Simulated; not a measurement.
## CH5BOSi, SMILES [SiH3]C1BO1: vertical energies of changing the electron count, step by step

Computed with an electronic-structure code, Python API.

The cells in order, each with its output:

**Cell 1**
```python
import dft as az
```

**Cell 2**
```python
config = {
    "basis_set": "cc-pVDZ",
    "xc": "hf",
}
```

**Cell 3**
```python
def energy(molecule, charge=0, unpaired=0):
    calc = molecule.calculation().basis(gaussian=config["basis_set"]).functional(config["xc"])
    if charge:
        calc = calc.charge(charge)
    if unpaired:
        calc = calc.spin("collinear", total=unpaired)
    report = calc.run(threads=1).report
    if report["published_state_doubts"]:
        print("  doubts:", report["published_state_doubts"])
    return report["free_energy_ev"]
```

**Cell 4**
```python
molecule = (
    az.Crystal.molecule()
    .atom("Si", (0.187, 1.0888, -0.2844))
    .atom("C", (0.4905, -0.6897, -0.0793))
    .atom("B", (-0.7434, -1.5217, 0.4688))
    .atom("O", (0.5695, -1.0383, 1.2357))
    .atom("H", (-0.3859, 1.3604, -1.6665))
    .atom("H", (-0.8513, 1.5945, 0.6959))
    .atom("H", (1.4097, 1.8983, -0.1134))
    .atom("H", (1.2943, -1.2116, -0.6825))
    .atom("H", (-1.8819, -1.5269, 0.4085))
)

parent = energy(molecule, 0, 0)
cation = energy(molecule, 1, 1)
print(f"E(N)   = {parent:.5f} eV")
print(f"E(N-1) = {cation:.5f} eV  (1 unpaired)")
print(f"vertical ionisation energy {cation - parent:.3f} eV")
```
Output:
```text
E(N)   = -11678.06162 eV
E(N-1) = -11669.51293 eV  (1 unpaired)
vertical ionisation energy 8.549 eV
```

At this unrelaxed geometry removing an electron costs 8.55 eV.

Reading the output:
- Total energies depend on the basis set; only differences at equal settings carry meaning.
- The geometry is a force-field or estimated start, not a minimum of this method, and the basis set is short of its limit. All parts are taken at fixed geometry, without zero-point energy. At an unrelaxed start these energies can be a whole eV from those at the minimum, and a small affinity can change sign.
- Hartree-Fock leaves correlation out, so bond, atomisation and ionisation energies come out well too low.
- The whole script took 6.6 s on 1 thread of Arm Neoverse V1, with other jobs on the host, peak memory 0.25 GiB.
